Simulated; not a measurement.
# LuTe3: what a guessed cell relaxes into, part 2 of 2

Where does this trial cell of LuTe3 go when cell and atoms are let free?

DFT PBE, scalar-relativistic, plane waves, PAW.

**4. Full relaxation**

The end of the coarse run is made exact in the group found at a tolerance of 0.06 Å and reduced to its primitive cell.

input.yaml reads:

```yaml
crystal:
  lattice:
    - [3.9335314334, 0.0, 0.0]
    - [-1.9667657167, 3.4065381479, 0.0]
    - [0.0, 0.0, 10.1556014438]
  atoms:
    - { symbol: Lu, position: [0.6666666667, 0.3333333333, 0.5] }
    - { symbol: Te, position: [0.6666666667, 0.3333333333, 0.7866221783] }
    - { symbol: Te, position: [0.6666666667, 0.3333333333, 0.2133778217] }
    - { symbol: Te, position: [0.3333333333, 0.6666666667, 0.0] }
basis:
  ecutwfc: 420
kpoints:
  mp_grid: { grid: [12, 12, 6] }
hamiltonian:
  xc: pbe
scf:
  occupations: { method: gaussian, width: 0.1 }
output:
  forces: true
  stress: true
  eigenvalues: true
  write_density: true
  write_potential: true
  elf: true
  volumetric_format: npy
relax:
  adjacent_minimum: "off"
  f_tol: 0.01
  max_steps: 80
  cell: { stress_tol: 0.05 }
```

The run is started by

```sh
$ dft run input.yaml --threads 1 --pin off --max-ram 2560MiB --backend cpu --events-out ev --progress --plain --runs-dir out
```

The program printed:

```text
Warning: RAYON_NUM_THREADS=1 ignored (pool sized by the plan → 1); use --threads N
Engine: dft, x86_64-unknown-linux-gnu
Pseudopotentials: kind: paw
Pseudopotential: Lu, paw, valence charge 25, recommended cutoff 420 eV (normal), Lu.paw
Pseudopotential: Te, paw, valence charge 16, recommended cutoff 420 eV (normal), Te.paw
Functional definition: PBE
  parameter kappa = 0.804
  parameter beta = 0.06672455060314922
  exchange = pbe_x(kappa = kappa, mu = beta*pi^2/3)
  correlation = pbe_c(beta = beta)
Crystal: 4 atoms, lattice volume = 136.082 Å³
Basis set: ecut = 420 eV, 2721 PW (Γ), exchange–correlation on 54×54×144 points (8 copies of the dense FFT grid, shifted against one another)
Bands: 44, of which v1, the nominal top of the filled ones, is band 37 counted from 1 (36 counted from 0)
Symmetry: 12 space group operations
Space group: P-6m2 (ITA 187), of the structure as read, at distance tolerance 5.1e-5 Å
k-points: 76 of 864 (time reversal used)
Non-local potential: Lu, projectors of the file, l = 0: 3, l = 1: 2, l = 2: 2, l = 3: 3
Non-local potential: Te, projectors of the file, l = 0: 2, l = 1: 2, l = 2: 2, l = 3: 2
PAW form: soft (Blöchl's): semilocal exchange-correlation on the pseudo side does not see the compensation charge
PAW one-centre angular grid: Lu, 590 points (default); XC on 64 Gauss nodes
PAW one-centre angular grid: Te, 590 points (default); XC on 64 Gauss nodes
Initial density: superposition of atomic densities (neutral atoms: chi_scale 0, normalization atom), corrected by the library's trained network
Initial wavefunctions: pseudopotential atomic-orbital guess
Functional: x = pbe(κ = 0.804, μ = 0.2195149727645171), c = pbe(β = 0.06672455060314922)
SCF iter   1: F=—  HF=-35671.484960 eV  |F-HF|=—  |Δ(HF+E_count)|=         —  Δρ=3.88e-3  dr2=2.41e-1  ethr=1.77e-3  ⟨swp⟩=8.4  Hψ=14747  notcnv=0
preconditioner: auto → Kerker (q_TF=auto, 2.459 Å⁻¹)  [metal: Δε(μ)=0.017 eV  Ē_g=7.546 eV  σ=0.100 eV  W_gap=0.09  n_scr=36 (ndim 8)  ℏωp=18.8 eV  f_vac=0.000  D(μ)=6.17/eV (n_scr^D=50)]
SCF iter   2: F=—  HF=-35671.472599 eV  |F-HF|=—  |Δ(HF+E_count)|=   1.24e-2  Δρ=2.01e-3  dr2=6.06e-2  ethr=3.30e-4  ⟨swp⟩=2.2  Hψ=5677  notcnv=0  defer=12
SCF iter   3: F=—  HF=-35671.471793 eV  |F-HF|=—  |Δ(HF+E_count)|=   8.07e-4  Δρ=1.23e-3  dr2=8.97e-3  ethr=8.30e-5  ⟨swp⟩=2.0  Hψ=4441  notcnv=0  defer=12
SCF iter   4: F=—  HF=-35671.468282 eV  |F-HF|=—  |Δ(HF+E_count)|=   3.51e-3  Δρ=5.50e-4  dr2=3.61e-4  ethr=1.23e-5  ⟨swp⟩=2.0  Hψ=4677  notcnv=0  defer=21
SCF iter   5: F=—  HF=-35671.468511 eV  |F-HF|=—  |Δ(HF+E_count)|=   2.29e-4  Δρ=5.08e-4  dr2=5.27e-4  ethr=4.94e-7  ⟨swp⟩=3.0  Hψ=7364  notcnv=0  defer=34
SCF iter   6: F=—  HF=-35671.468343 eV  |F-HF|=—  |Δ(HF+E_count)|=   1.67e-4  Δρ=1.72e-4  dr2=4.82e-5  ethr=4.94e-7  ⟨swp⟩=2.9  Hψ=5283  notcnv=0  defer=34
SCF iter   7: F=—  HF=-35671.468348 eV  |F-HF|=—  |Δ(HF+E_count)|=   4.89e-6  Δρ=1.00e-4  dr2=1.94e-5  ethr=6.60e-8  ⟨swp⟩=2.0  Hψ=5411  notcnv=0  defer=34
SCF iter   8: F=—  HF=-35671.468341 eV  |F-HF|=—  |Δ(HF+E_count)|=   7.17e-6  Δρ=2.03e-5  dr2=4.00e-7  ethr=2.66e-8  ⟨swp⟩=3.0  Hψ=6826  notcnv=0  defer=34
SCF iter   9: F=—  HF=-35671.468341 eV  |F-HF|=—  |Δ(HF+E_count)|=   6.74e-8  Δρ=1.04e-5  dr2=1.61e-7  ethr=1.37e-10  ⟨swp⟩=18.3  Hψ=37772  notcnv=0
SCF iter  10: F=-35671.468341 eV  HF=-35671.468341 eV  |F-HF|=1.32e-8  |Δ(HF+E_count)|=   6.41e-8  Δρ=2.23e-6  dr2=2.06e-8  ethr=1.37e-10  ⟨swp⟩=11.0  Hψ=30124  notcnv=0
SCF 1 converged in 10 iterations: F = -35671.468341 eV  dr2 = 2.06e-8
  Residual-converged pass: ⟨swp⟩=1.0  Hψ=3649  notcnv=0  max |occ|·‖R‖ = 7.0e-9 eV (tolerance 1.0e-8 eV)  dr2=2.06e-8  dr2_onsite=1.04e-9  max |Δocc| = 1.4e-11
relax step   1: F+E_penalty+E_count = -35671.46834108 eV  Δ(F+E_penalty+E_count) = +0.000e0 eV  max|allowed force component| = 3.133e-2 eV/Å  Δτ_max = 0.0000 Å  P = +0.060 GPa  Ω = 136.082 Å³  (10 SCF iters, dr2 threshold 1.00e-7 eV, accepted)
Crystal: 4 atoms, lattice volume = 135.440 Å³
Basis set: ecut = 420 eV, 2723 PW (Γ), exchange–correlation on 54×54×144 points (8 copies of the dense FFT grid, shifted against one another)
Initial density: handed on by an earlier stage of this run
Initial wavefunctions: those handed on with the density
iter 1 solved again at ethr=1.61e-5 eV; its pass at ethr=3.10e-3 eV (dr2=1.17e-2 eV) is discarded
SCF iter   1: F=—  HF=-35671.472398 eV  |F-HF|=—  |Δ(HF+E_count)|=         —  Δρ=1.06e-3  dr2=1.18e-2  ethr=1.61e-5  ⟨swp⟩=2.0  Hψ=18662  notcnv=0
preconditioner: auto → Kerker (q_TF=auto, 2.461 Å⁻¹)  [metal: Δε(μ)=0.002 eV  Ē_g=7.541 eV  σ=0.100 eV  W_gap=0.01  n_scr=36 (ndim 8)  ℏωp=18.9 eV  f_vac=0.000  D(μ)=6.85/eV (n_scr^D=50)]
SCF iter   2: F=—  HF=-35671.471416 eV  |F-HF|=—  |Δ(HF+E_count)|=   9.82e-4  Δρ=5.27e-4  dr2=2.80e-3  ethr=1.61e-5  ⟨swp⟩=1.0  Hψ=3382  notcnv=0
SCF iter   3: F=—  HF=-35671.471167 eV  |F-HF|=—  |Δ(HF+E_count)|=   2.49e-4  Δρ=1.31e-4  dr2=2.66e-5  ethr=3.83e-6  ⟨swp⟩=2.0  Hψ=4405  notcnv=0
SCF iter   4: F=—  HF=-35671.471143 eV  |F-HF|=—  |Δ(HF+E_count)|=   2.43e-5  Δρ=1.40e-4  dr2=3.32e-5  ethr=3.65e-8  ⟨swp⟩=3.3  Hψ=7735  notcnv=0
SCF iter   5: F=—  HF=-35671.471139 eV  |F-HF|=—  |Δ(HF+E_count)|=   4.26e-6  Δρ=5.54e-5  dr2=1.57e-5  ethr=3.65e-8  ⟨swp⟩=3.0  Hψ=6324  notcnv=0
SCF iter   6: F=—  HF=-35671.471135 eV  |F-HF|=—  |Δ(HF+E_count)|=   3.93e-6  Δρ=2.47e-5  dr2=3.08e-6  ethr=2.15e-8  ⟨swp⟩=2.1  Hψ=4663  notcnv=0
SCF iter   7: F=—  HF=-35671.471135 eV  |F-HF|=—  |Δ(HF+E_count)|=   3.15e-7  Δρ=1.07e-5  dr2=4.39e-7  ethr=4.22e-9  ⟨swp⟩=2.0  Hψ=5348  notcnv=0
SCF iter   8: F=-35671.471135 eV  HF=-35671.471135 eV  |F-HF|=6.43e-9  |Δ(HF+E_count)|=   1.80e-8  Δρ=3.72e-6  dr2=2.04e-8  ethr=5.48e-10  ⟨swp⟩=14.0  Hψ=33482  notcnv=0
SCF 2 converged in 8 iterations: F = -35671.471135 eV  dr2 = 2.04e-8
  Residual-converged pass: ⟨swp⟩=1.1  Hψ=3652  notcnv=0  max |occ|·‖R‖ = 7.0e-9 eV (tolerance 1.0e-8 eV)  dr2=2.04e-8  dr2_onsite=3.06e-9  max |Δocc| = 2.0e-11
relax step   2: F+E_penalty+E_count = -35671.47113451 eV  Δ(F+E_penalty+E_count) = -2.793e-3 eV  max|allowed force component| = 4.842e-3 eV/Å  Δτ_max = 0.0031 Å  P = -0.029 GPa  Ω = 135.440 Å³  energy of the carried Pulay correction = +1.153e-4 eV  (8 SCF iters, dr2 threshold 4.00e-7 eV, accepted)
Crystal: 4 atoms, lattice volume = 134.092 Å³
Basis set: ecut = 420 eV, 2651 PW (Γ), exchange–correlation on 54×54×144 points (8 copies of the dense FFT grid, shifted against one another)
iter 1 solved again at ethr=7.62e-5 eV; its pass at ethr=3.10e-3 eV (dr2=5.56e-2 eV) is discarded
SCF iter   1: F=—  HF=-35671.477328 eV  |F-HF|=—  |Δ(HF+E_count)|=         —  Δρ=1.94e-3  dr2=5.51e-2  ethr=7.62e-5  ⟨swp⟩=2.0  Hψ=17945  notcnv=0
preconditioner: auto → Kerker (q_TF=auto, 2.465 Å⁻¹)  [metal: Δε(μ)=0.012 eV  Ē_g=7.550 eV  σ=0.100 eV  W_gap=0.07  n_scr=38 (ndim 8)  ℏωp=19.0 eV  f_vac=0.000  D(μ)=6.61/eV (n_scr^D=50)]
SCF iter   2: F=—  HF=-35671.473428 eV  |F-HF|=—  |Δ(HF+E_count)|=   3.90e-3  Δρ=8.99e-4  dr2=1.35e-2  ethr=7.55e-5  ⟨swp⟩=1.7  Hψ=4298  notcnv=0
SCF iter   3: F=—  HF=-35671.472572 eV  |F-HF|=—  |Δ(HF+E_count)|=   8.56e-4  Δρ=2.22e-4  dr2=8.88e-5  ethr=1.85e-5  ⟨swp⟩=2.0  Hψ=4613  notcnv=0
SCF iter   4: F=—  HF=-35671.472460 eV  |F-HF|=—  |Δ(HF+E_count)|=   1.12e-4  Δρ=2.44e-4  dr2=9.99e-5  ethr=1.22e-7  ⟨swp⟩=3.5  Hψ=7746  notcnv=0
SCF iter   5: F=—  HF=-35671.472463 eV  |F-HF|=—  |Δ(HF+E_count)|=   3.11e-6  Δρ=1.16e-4  dr2=1.16e-4  ethr=1.22e-7  ⟨swp⟩=3.0  Hψ=7130  notcnv=0
SCF iter   6: F=—  HF=-35671.472443 eV  |F-HF|=—  |Δ(HF+E_count)|=   2.02e-5  Δρ=3.04e-5  dr2=4.52e-6  ethr=1.22e-7  ⟨swp⟩=2.2  Hψ=5445  notcnv=0
SCF iter   7: F=—  HF=-35671.472449 eV  |F-HF|=—  |Δ(HF+E_count)|=   6.09e-6  Δρ=1.18e-5  dr2=8.89e-7  ethr=6.19e-9  ⟨swp⟩=2.1  Hψ=6206  notcnv=0
SCF iter   8: F=-35671.472449 eV  HF=-35671.472449 eV  |F-HF|=3.32e-8  |Δ(HF+E_count)|=   1.14e-8  Δρ=4.52e-6  dr2=4.18e-8  ethr=8.53e-11  ⟨swp⟩=13.0  Hψ=38218  notcnv=0
SCF 3 converged in 8 iterations: F = -35671.472449 eV  dr2 = 4.18e-8
relax step   3: F+E_penalty+E_count = -35671.47244859 eV  Δ(F+E_penalty+E_count) = -1.314e-3 eV  max|allowed force component| = 5.698e-3 eV/Å  Δτ_max = 0.0080 Å  P = +0.042 GPa  Ω = 134.092 Å³  energy of the carried Pulay correction = +3.593e-4 eV  (8 SCF iters, dr2 threshold 6.23e-8 eV, accepted)
[... 13 lines left out ...]
relax step   4: F+E_penalty+E_count = -35671.47198257 eV  Δ(F+E_penalty+E_count) = +4.660e-4 eV  max|allowed force component| = 4.397e-2 eV/Å  Δτ_max = 0.0088 Å  P = -0.151 GPa  Ω = 134.317 Å³  energy of the carried Pulay correction = +3.183e-4 eV  (9 SCF iters, dr2 threshold 1.68e-8 eV, rejected (line search))
[... 17 lines left out ...]
relax step   5: F+E_penalty+E_count = -35671.47247906 eV  Δ(F+E_penalty+E_count) = -3.047e-5 eV  max|allowed force component| = 4.495e-4 eV/Å  Δτ_max = 0.0014 Å  P = +0.001 GPa  Ω = 134.107 Å³  energy of the carried Pulay correction = +3.565e-4 eV  (13 SCF iters, accepted)
Initial wavefunctions: pseudopotential atomic-orbital guess (no wavefunctions were taken with the density)
iter 1 solved again at ethr=1.14e-7 eV; its pass at ethr=3.10e-3 eV (dr2=8.36e-5 eV) is discarded
SCF iter   1: F=—  HF=-35671.472058 eV  |F-HF|=—  |Δ(HF+E_count)|=         —  Δρ=8.19e-5  dr2=2.43e-7  ethr=1.14e-7  ⟨swp⟩=5.2  Hψ=28122  notcnv=0
preconditioner: auto → Kerker (q_TF=auto, 2.465 Å⁻¹)  [metal: Δε(μ)=0.008 eV  Ē_g=7.545 eV  σ=0.100 eV  W_gap=0.04  n_scr=38 (ndim 8)  ℏωp=19.0 eV  f_vac=0.000  D(μ)=6.96/eV (n_scr^D=52)]
SCF iter   2: F=—  HF=-35671.472135 eV  |F-HF|=—  |Δ(HF+E_count)|=   7.67e-5  Δρ=4.18e-5  dr2=8.66e-8  ethr=3.33e-10  ⟨swp⟩=3.3  Hψ=8712  notcnv=0
SCF iter   3: F=—  HF=-35671.472154 eV  |F-HF|=—  |Δ(HF+E_count)|=   1.94e-5  Δρ=1.85e-5  dr2=2.14e-8  ethr=1.19e-10  ⟨swp⟩=3.0  Hψ=6749  notcnv=0
SCF iter   4: F=—  HF=-35671.472159 eV  |F-HF|=—  |Δ(HF+E_count)|=   4.59e-6  Δρ=2.84e-6  dr2=1.34e-9  ethr=2.94e-11  ⟨swp⟩=3.0  Hψ=6320  notcnv=0
SCF iter   5: F=—  HF=-35671.472159 eV  |F-HF|=—  |Δ(HF+E_count)|=   8.18e-8  Δρ=4.73e-7  dr2=8.93e-11  ethr=1.83e-12  ⟨swp⟩=2.4  Hψ=6387  notcnv=0
SCF iter   6: F=-35671.472159 eV  HF=-35671.472159 eV  |F-HF|=2.91e-11  |Δ(HF+E_count)|=   1.46e-9  Δρ=7.63e-8  dr2=5.73e-12  ethr=1.00e-12  ⟨swp⟩=9.9  Hψ=24914  notcnv=0
SCF 6 converged in 6 iterations: F = -35671.472159 eV  dr2 = 5.73e-12
relax step   6: F+E_penalty+E_count = -35671.47215872 eV  Δ(F+E_penalty+E_count) = +3.203e-4 eV  max|allowed force component| = 4.751e-4 eV/Å  Δτ_max = 0.0000 Å  P = +0.000 GPa  Ω = 134.107 Å³  stress off target by 8.95e-3 GPa  SCF on the basis re-selected at this cell (its energy is not comparable with the rows above)  (6 SCF iters)
basis re-selected at this cell: Δ(F+E_penalty+E_count) = +3.203e-4 eV, ΔP = -0.001 GPa vs the last step (what re-selecting the basis moved, of the pressure what is left beyond the Pulay correction that the steps carried, after the strain that the cell walked since its last selection, with what the two solves' SCF thresholds leave and, on support functions, any second-order correction that the steps lacked; it is no measure of the basis error at this ecutwfc). This SCF's stress stands 8.95e-3 GPa from its target on what of the cell is left free (relax.cell.stress_tol is 5.00e-2 GPa) and its largest allowed force component is 4.75e-4 eV/Å (relax.f_tol is 1.00e-2 eV/Å): within both
SCF converged after 6 iterations
Free energy (F): -35671.472159 eV
Harris-Foulkes:  -35671.472159 eV  (|F-HF|=2.91e-11)
Internal energy: -35671.437381 eV  (E = F + TS)
E sigma→0 (E₀):  -35671.454770 eV
Entropy (-TS):   -0.034778 eV (-8.694 meV/atom)
Fermi energy:    9.641807 eV
--- Per-component energies (eV) ---
  E_band       = -875.043843
  E_kinetic    = 954.298825
  E_local      = -11277.339683  (includes V_loc(G=0)·N_el)
  E_nonlocal   = -353.707143
  E_hartree    = 5577.085317
  E_xc         = -588.209526
  E_vxc        = -566.866031  (∫ρ·V_xc dr)
  E_paw        = -21360.440399  (= ΣΔE_a)
  E_vpaw       = -785.599963  (= ΣTr[D̂ρ^β])
  E_aug_tail   = -0.000497  (compensation charges beyond the density's cutoff)
  E_ewald      = -8623.124275
  E_smearing   = -0.034778  (= −TS)
  E_closure    = -0.000000  (closes the sum)
  Σ components = -35671.472159   (vs F -35671.472159, Δ=0.00e0)
--- Forces (eV/Å), atoms counted from 1 ---
  atom   1  Lu    -0.00000000     0.00000000    -0.00000000
  atom   2  Te    -0.00000000     0.00000000    -0.00047511
  atom   3  Te     0.00000000     0.00000000     0.00047511
  atom   4  Te     0.00000000    -0.00000000    -0.00000000
  max |Σ_I F_I| component: 2.60e-17 eV/Å
--- Stress (GPa, compression-positive) ---
       -0.003830       0.000000      -0.000000
        0.000000      -0.003830      -0.000000
       -0.000000      -0.000000       0.008952
  P = ⅓ Tr σ = 0.0004 GPa (0.004 kbar)
--- Band table (eV; the first three rows and the last of 76) ---
  k-point 0: bands = ["-47.3601", "-28.0677", "-28.0418", "-28.0418", "-27.9874", "-27.9874", "-27.2434", "-27.2426", "-27.2241", "-27.2241", "-27.2238", "-27.2238", "-27.2175", "-27.2175", "-27.2169", "-27.2169", "-17.9909", "-17.9642", "-17.9642", "-3.9763", "-2.1449", "-0.3885", "3.8737", "3.9119", "3.9215", "3.9215", "3.9303", "3.9538", "3.9538", "5.3933", "5.8609", "8.3619", "8.5748", "8.5748", "9.7990", "9.7990", "10.7500", "10.7500", "10.9544", "11.7090", "11.7090", "12.9869", "13.3310", "13.3310"]
  k-point 1: bands = ["-47.3601", "-28.0677", "-28.0418", "-28.0418", "-27.9874", "-27.9874", "-27.2435", "-27.2424", "-27.2241", "-27.2241", "-27.2238", "-27.2238", "-27.2175", "-27.2175", "-27.2169", "-27.2169", "-17.9909", "-17.9642", "-17.9642", "-3.9712", "-2.1738", "-0.3415", "3.8737", "3.9119", "3.9215", "3.9215", "3.9330", "3.9538", "3.9538", "5.0032", "6.3206", "8.2951", "8.5659", "8.5659", "9.8430", "9.8430", "10.7045", "10.7045", "10.9202", "11.7084", "11.7084", "13.1106", "13.3329", "13.3329"]
  k-point 2: bands = ["-47.3601", "-28.0677", "-28.0418", "-28.0418", "-27.9874", "-27.9874", "-27.2437", "-27.2422", "-27.2241", "-27.2241", "-27.2238", "-27.2238", "-27.2175", "-27.2175", "-27.2169", "-27.2169", "-17.9909", "-17.9642", "-17.9642", "-3.9607", "-2.2289", "-0.2489", "3.8737", "3.9119", "3.9215", "3.9215", "3.9413", "3.9538", "3.9538", "4.6066", "6.9130", "8.1006", "8.5489", "8.5489", "9.9457", "9.9457", "10.5981", "10.5981", "10.8556", "11.7072", "11.7072", "13.3363", "13.3363", "13.4419"]
  k-point 75: bands = ["-47.3564", "-28.0646", "-28.0434", "-28.0424", "-27.9840", "-27.9837", "-27.2405", "-27.2387", "-27.2260", "-27.2260", "-27.2259", "-27.2245", "-27.2143", "-27.2141", "-27.2140", "-27.2140", "-18.0359", "-18.0359", "-17.9761", "-1.6361", "-1.0999", "-0.9304", "3.8803", "3.9025", "3.9252", "3.9254", "3.9331", "3.9392", "3.9415", "4.7721", "4.9526", "5.2001", "6.5961", "6.8370", "7.3110", "8.4370", "9.5607", "10.3068", "11.1884", "11.5156", "11.7544", "12.0386", "13.2018", "14.8432"]
--- Relaxed structure (5 steps of the walk, 4 accepted, 1 SCFs on fresh bases) ---
  F+E_penalty+E_count = -35671.47215872 eV   max|allowed force component| = 4.751e-4 eV/Å   (the final SCF, on the basis selected at the relaxed cell)
  cell:  # Å, volume = 134.1067 Å³
    - [3.8839277561903685, 6.284122592352306e-33, -2.9456824651651434e-34]
    - [-1.9419638780951842, 3.3635801033243524, -1.131356721324877e-19]
    - [-1.0140227292023775e-33, -3.372810593536851e-19, 10.265440597334445]
  atoms:
    - { symbol: Lu, position: [0.6666666666666666, 0.3333333333333333, 0.49999999999999994] }
    - { symbol: Te, position: [0.6666666666666666, 0.3333333333333333, 0.7853903700421851] }
    - { symbol: Te, position: [0.6666666666666666, 0.3333333333333333, 0.21460962995781482] }
    - { symbol: Te, position: [0.33333333333333326, 0.6666666666666666, 7.52316384526264e-35] }
```

It took 3.4 min on 1 thread of Intel Xeon 6975P-C (Granite Rapids), shared host; peak memory 0.67 GiB.

Relaxation path:

| step | energy from step 1 (eV/cell) | largest force component (eV/Å) | pressure (GPa) | volume (Å³) |
| --- | --- | --- | --- | --- |
| 1 | 0.0000 | 0.0313 | 0.06 | 136.08 |
| 2 | -0.0028 | 0.0048 | -0.03 | 135.44 |
| 3 | -0.0041 | 0.0057 | 0.04 | 134.09 |
| 4 | -0.0036 | 0.0440 | -0.15 | 134.32 |
| 5 | -0.0041 | 0.0004 | 0.00 | 134.11 |
| 6 | -0.0038 | 0.0005 | 0.00 | 134.11 |

Step 1 is the start. Step 6 repeats the geometry before it on a plane-wave basis chosen anew for that cell, so its energy need not be comparable with the rows above. Step 4 was tried and not accepted.

|  | before | after | change |
| --- | --- | --- | --- |
| a (Å) | 3.934 | 3.884 | -1.3 % |
| b (Å) | 3.934 | 3.884 | -1.3 % |
| c (Å) | 10.156 | 10.265 | +1.1 % |
| volume (Å³/atom) | 34.02 | 33.53 | -1.5 % |
| shortest distance (Å) | 2.911 | 2.930 | +0.6 % |
| space group (0.01 Å) | P-6m2 | P-6m2 | same |

Forces and stress were held to the start's 12 operations: a distortion of lower symmetry was not tested.

Density in a lattice plane of the grid's cell (edges 3.88 and 10.27 Å, at 0.333 of the third edge), which holds Lu and Te.

Ten even steps from '0' (0.04 e/Å³) to '9' (40.86 e/Å³):
```
0000000000
0000000000
0000000000
0000002310
0000001200
0000000000
0000000000
0000000000
0000001200
0000017920
0000001200
0000000000
0000000000
0000000000
0000001200
0000002310
0000000000
0000000000
0000000000
0000000000
```
Columns run along the first of these edges and rows up along the second, over one cell in 10 and 20 even steps from the bottom left corner. Atoms in the plane (fractional): Lu at (0.67, 0.50), Te at (0.67, 0.79), Te at (0.67, 0.21).

ELF in the same plane.

Ten even steps from '0' (0.01) to '9' (0.86):
```
5666421113
3333455554
5214654356
6216630015
7216640036
6114766567
3112466665
1221012310
0341169982
1451399995
0341169982
1221012310
3112466665
6114766567
7216640036
6216630015
5214654356
3333455554
5666421113
6666510003
```
Columns run along the first of these edges and rows up along the second, over one cell in 10 and 20 even steps from the bottom left corner. Atoms in the plane (fractional): Lu at (0.67, 0.50), Te at (0.67, 0.79), Te at (0.67, 0.21).

Both are smooth fields of the valence electrons: close to the nuclei they are not physical.

The highest ELF values outside the cores: 0.70 between the atoms, 2.1 Å from Lu; 0.69 beside Te, off the lines to its neighbours, 1.3 Å from Te; 0.61 on the Te–Te line, 1.3 Å from Te.

**5. Changing settings: eigensolver.kind davidson**

input.yaml reads:

```yaml
crystal:
  lattice:
    - [3.8839277562, 0.0, 0.0]
    - [-1.9419638781, 3.3635801033, 0.0]
    - [0.0, 0.0, 10.2654405973]
  atoms:
    - { symbol: Lu, position: [0.6666666667, 0.3333333333, 0.5] }
    - { symbol: Te, position: [0.6666666667, 0.3333333333, 0.78539037] }
    - { symbol: Te, position: [0.6666666667, 0.3333333333, 0.21460963] }
    - { symbol: Te, position: [0.3333333333, 0.6666666667, 0.0] }
basis:
  ecutwfc: 420
kpoints:
  mp_grid: { grid: [12, 12, 6] }
hamiltonian:
  xc: pbe
scf:
  occupations: { method: gaussian, width: 0.1 }
  eigensolver: { kind: davidson }
output:
  forces: true
  eigenvalues: true
  stress: true
```

The run is started by

```sh
$ dft run input.yaml --threads 1 --pin off --max-ram 2560MiB --backend cpu --events-out ev --progress --plain --runs-dir out
```

The program printed, shortened:

```text
Warning: RAYON_NUM_THREADS=1 ignored (pool sized by the plan → 1); use --threads N
[...]
[... 4 set-up lines as earlier in the session ...]
[...]
Crystal: 4 atoms, lattice volume = 134.107 Å³
Basis set: ecut = 420 eV, 2651 PW (Γ), exchange–correlation on 54×54×144 points (8 copies of the dense FFT grid, shifted against one another)
Bands: 44, of which v1, the nominal top of the filled ones, is band 37 counted from 1 (36 counted from 0)
[... 2 set-up lines as earlier in the session ...]
k-points: 76 of 864 (time reversal used)
[...]
SCF iter   1: F=—  HF=-35671.480000 eV  |F-HF|=—  |Δ(HF+E_count)|=         —  Δρ=3.60e-3  dr2=1.90e-1  ethr=1.77e-3  ⟨swp⟩=7.3  Hψ=12719  notcnv=0
[...]
SCF iter   9: F=-35671.472159 eV  HF=-35671.472159 eV  |F-HF|=7.84e-9  |Δ(HF+E_count)|=   1.21e-8  Δρ=2.92e-6  dr2=1.76e-8  ethr=2.72e-10  ⟨swp⟩=4.0  Hψ=8945  notcnv=0
[...]
SCF converged after 9 iterations
Free energy (F): -35671.472159 eV
[...]
E sigma→0 (E₀):  -35671.454770 eV
Entropy (-TS):   -0.034778 eV (-8.694 meV/atom)
Fermi energy:    9.641793 eV
[...]
--- Forces (eV/Å), atoms counted from 1 ---
  atom   1  Lu     0.00000000    -0.00000000    -0.00000000
  atom   2  Te    -0.00000000    -0.00000000    -0.00044439
  atom   3  Te    -0.00000000    -0.00000000     0.00044439
  atom   4  Te     0.00000000     0.00000000    -0.00000000
[...]
--- Stress (GPa, compression-positive) ---
       -0.003777      -0.000000      -0.000000
       -0.000000      -0.003777      -0.000000
       -0.000000      -0.000000       0.008815
  P = ⅓ Tr σ = 0.0004 GPa (0.004 kbar)
--- Band table (eV; the first three rows and the last of 76) ---
[...]
```

Run time: 37 s. Hardware: 1 thread of Intel Xeon 6975P-C (Granite Rapids), shared host; peak memory 0.56 GiB.

```tsv
run	ending	energy change	pressure (GPa)	gap (eV)	force (eV/Å)	cycles	time
step 4	converged	0	0.0	0.00	0.00	-	3.4 min
variant	converged	0.0 meV/atom	0.0	0.00	0.00	9	37 s
```

With the changed solver the energy agrees within 0.5 meV/atom.

**6. Summary of results**

The summary covers parts 1 to 2. Changes of volume or cell count from the first structure of part 1.

| quantity | value |
| --- | --- |
| symmetry at the end (tolerance 0.05 Å) | space group P-6m2 (No. 187) |
| conventional cell | a = 3.884 Å, b = 3.884 Å, c = 10.265 Å, α = 90.00°, β = 90.00°, γ = 120.00° |
| volume | 33.53 Å³/atom |
| energy over the elements | +0.21 eV/atom |
| gap on the mesh | none (metal) |

In words: The space group P-6m2 (No. 187) is kept, and the volume per atom shrinks by 2.8 % from the first guess. With a positive formation energy it can't be a ground state. No finished test with a distortion of lower symmetry is shown, so the end may be a saddle point. The runs treat Lu, Te without spin-orbit coupling.
